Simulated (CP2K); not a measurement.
# C3H5OPSi (SMILES O=CC#C[SiH2]P) at GFN1-xTB

What is the energy difference between two shapes of C3H5OPSi at GFN1-xTB? 

Program for the calculation: CP2K 2026.2.

## 1. The molecule

The species is C3H5OPSi (11 atoms), meant as a singlet with charge 0. As SMILES, `O=CC#C[SiH2]P`. The coordinates come from a GFN2-xTB relaxation. This is one conformer, not always the lowest.

Bond lengths: O1–C2 1.202 Å, C2–C3 1.430 Å, C3–C4 1.211 Å, C4–Si5 1.859 Å, Si5–P6 2.242 Å, C2–H7 1.110 Å, Si5–H8 1.464 Å, Si5–H9 1.464 Å, P6–H10 1.384 Å, P6–H11 1.384 Å. Some angles: O1–C2–C3 125.5°, C2–C3–C4 178.9°, C3–C4–Si5 175.8°, C4–Si5–P6 112.0°, O1–C2–H7 122.0°, C3–C2–H7 112.4°, C4–Si5–H8 106.8°, C4–Si5–H9 106.5°, P6–Si5–H8 109.1°, P6–Si5–H9 109.2°.

## 2. The energy at GFN1-xTB

Contents of molecule.xyz:

```xyz
11

O      2.691210    -1.926160    -1.335600
C      2.416210    -1.595000    -0.213220
C      1.295000    -0.792770     0.165530
C      0.352320    -0.114170     0.507870
Si    -1.131590     0.933710     0.903880
P     -2.396570     1.316680    -0.907630
H      3.035630    -1.895370     0.657770
H     -1.920020     0.193660     1.891370
H     -0.617780     2.207570     1.410940
H     -1.339000     1.666400    -1.729690
H     -2.385390     0.005450    -1.351220
```

Contents of qs.inp:

```
&GLOBAL
  PROJECT qs
  RUN_TYPE ENERGY
  PRINT_LEVEL MEDIUM
&END GLOBAL

&FORCE_EVAL
  METHOD Quickstep
  &DFT
    CHARGE 0
    MULTIPLICITY 1
    &QS
      METHOD XTB
      EPS_DEFAULT 1.0E-10
      &XTB
        GFN_TYPE 1
        CHECK_ATOMIC_CHARGES F
      &END XTB
    &END QS
    &POISSON
      PERIODIC NONE
      POISSON_SOLVER ANALYTIC
    &END POISSON
    &SCF
      SCF_GUESS ATOMIC
      EPS_SCF 1.0E-07
      MAX_SCF 50
      &OT ON
        MINIMIZER DIIS
        PRECONDITIONER FULL_ALL
      &END OT
      &OUTER_SCF
        EPS_SCF 1.0E-07
        MAX_SCF 8
      &END OUTER_SCF
    &END SCF
    &PRINT
      &MOMENTS
        PERIODIC F
        REFERENCE COM
        MAX_MOMENT 1
      &END MOMENTS
      &MO_CUBES
        NLUMO 1
        NHOMO -1
        WRITE_CUBE F
      &END MO_CUBES
      &HIRSHFELD OFF
      &END HIRSHFELD
    &END PRINT
  &END DFT
  &SUBSYS
    &CELL
      ABC [angstrom] 21.4 20.1 19.6
      PERIODIC NONE
    &END CELL
    &TOPOLOGY
      COORD_FILE_NAME molecule.xyz
      COORD_FILE_FORMAT XYZ
      &CENTER_COORDINATES
      &END CENTER_COORDINATES
    &END TOPOLOGY
  &END SUBSYS
&END FORCE_EVAL
```

On the command line:

```bash
$ OMP_NUM_THREADS=1 cp2k.psmp -i qs.inp > qs.out 2>&1
```

The program printed:

```text
CP2K| version string:                                       CP2K version 2026.2
[...]
 GLOBAL| Method name                                                        CP2K
[...]
 GLOBAL| Run type                                                         ENERGY
[...]
                             - Atoms:                                         11
[...]
                             - Spherical basis functions:                     44
[...]
 Number of electrons:                                                         32
[...]
     1 OT DIIS     0.15E+00    0.0     0.12592052       -17.9331022865 -1.79E+01
[...]
    27 OT DIIS     0.15E+00    0.0     0.00000005       -18.1481992745 -3.73E-13
  *** SCF run converged in    27 steps ***
[...]
 TB_DIPOLE| Moment [Debye]         -1.83989669       1.39258545       1.94306396
 TB_DIPOLE| Derivative [a.u.]       0.00000000       0.00000000       0.00000000
[...]
 ENERGY| Total FORCE_EVAL ( QS ) energy [hartree]            -18.148199274538367
[...]
```

It took 0.58 s on 1 thread of Arm Neoverse V1, shared host.

## 3. The distorted shape

Contents of molecule.xyz:

```xyz
11

O      2.666054    -1.922151    -1.277980
C      2.388385    -1.499503    -0.295708
C      1.365178    -0.776322     0.107228
C      0.326563    -0.112123     0.416096
Si    -1.148292     1.125871     0.947501
P     -2.329660     1.331023    -0.842823
H      3.026087    -1.937386     0.583514
H     -1.935888     0.186403     1.912722
H     -0.685256     2.238722     1.466854
H     -1.370900     1.675610    -1.729396
H     -2.396014     0.017245    -1.389001
```

Contents of calc.inp:

```
&GLOBAL
  PROJECT_NAME calc
  RUN_TYPE ENERGY
  PRINT_LEVEL MEDIUM
&END GLOBAL
&FORCE_EVAL
  METHOD Quickstep
  &DFT
    ! Quickstep
    &QS
      METHOD XTB
      EPS_DEFAULT 1.0E-10
      &XTB
        GFN_TYPE 1
        CHECK_ATOMIC_CHARGES F
      &END XTB
    &END QS
    ! isolated system
    &POISSON
      PERIODIC NONE
      POISSON_SOLVER ANALYTIC
    &END POISSON
    &SCF
      SCF_GUESS ATOMIC
      EPS_SCF 1.0E-07
      MAX_SCF 50
      &OT
        MINIMIZER DIIS
        PRECONDITIONER FULL_ALL
      &END OT
      &OUTER_SCF
        EPS_SCF 1.0E-07
        MAX_SCF 8
      &END OUTER_SCF
    &END SCF
    &PRINT
      &MOMENTS
        PERIODIC F
        REFERENCE COM
        MAX_MOMENT 1
      &END MOMENTS
      &MO_CUBES
        NLUMO 1
        NHOMO -1
        WRITE_CUBE F
      &END MO_CUBES
      &HIRSHFELD OFF
      &END HIRSHFELD
    &END PRINT
  &END DFT
  ! atoms, cell and kinds
  &SUBSYS
    &CELL
      ABC 21.4 20.2 19.6
      PERIODIC NONE
    &END CELL
    &TOPOLOGY
      COORD_FILE_NAME molecule.xyz
      COORD_FILE_FORMAT XYZ
      &CENTER_COORDINATES
      &END CENTER_COORDINATES
    &END TOPOLOGY
  &END SUBSYS
&END FORCE_EVAL
```

On the command line:

```bash
$ OMP_NUM_THREADS=1 cp2k.psmp -i calc.inp -o calc.out
```

The program printed:

```text
CP2K| version string:                                       CP2K version 2026.2
[...]
 GLOBAL| Method name                                                        CP2K
[...]
 GLOBAL| Run type                                                         ENERGY
[...]
                             - Atoms:                                         11
[...]
                             - Spherical basis functions:                     44
[...]
 Number of electrons:                                                         32
[...]
     1 OT DIIS     0.15E+00    0.0     0.10084473       -17.9130937651 -1.79E+01
[...]
    19 OT DIIS     0.15E+00    0.0     0.00000004       -18.0826589116 -4.23E-13
  *** SCF run converged in    19 steps ***
[...]
 TB_DIPOLE| Moment [Debye]         -2.34465852       2.46016167       1.56843119
 TB_DIPOLE| Derivative [a.u.]       0.00000000       0.00000000       0.00000000
[...]
 ENERGY| Total FORCE_EVAL ( QS ) energy [hartree]            -18.082658911564376
[...]
```

Wall time 0.52 s (1 thread of Arm Neoverse V1, shared host).

## 4. What came out

At GFN1-xTB:

```
                                                  quantity          value
                                 first shape: total energy   -18.14820 Eh
    first shape: dipole moment (from atomic charges alone)         3.02 D
                                  first shape: HOMO energy      -11.31 eV
                            first shape: dispersion energy  -11.47 kJ/mol
                             distorted shape: total energy   -18.08266 Eh
distorted shape: dipole moment (from atomic charges alone)         3.74 D
                              distorted shape: HOMO energy      -11.19 eV
                        distorted shape: dispersion energy  -11.46 kJ/mol
                    energy change with the atoms displaced       1.783 eV
```

In words: With the atoms displaced the energy rises by 1.78 eV (41 kcal/mol). The first shape isn't relaxed at this level, so the change isn't measured from a minimum. The dipole (first shape) comes from point charges on the atoms alone, without atomic dipoles, so it is partial. The dipole (distorted shape) comes from point charges on the atoms alone, without atomic dipoles, so it is partial.
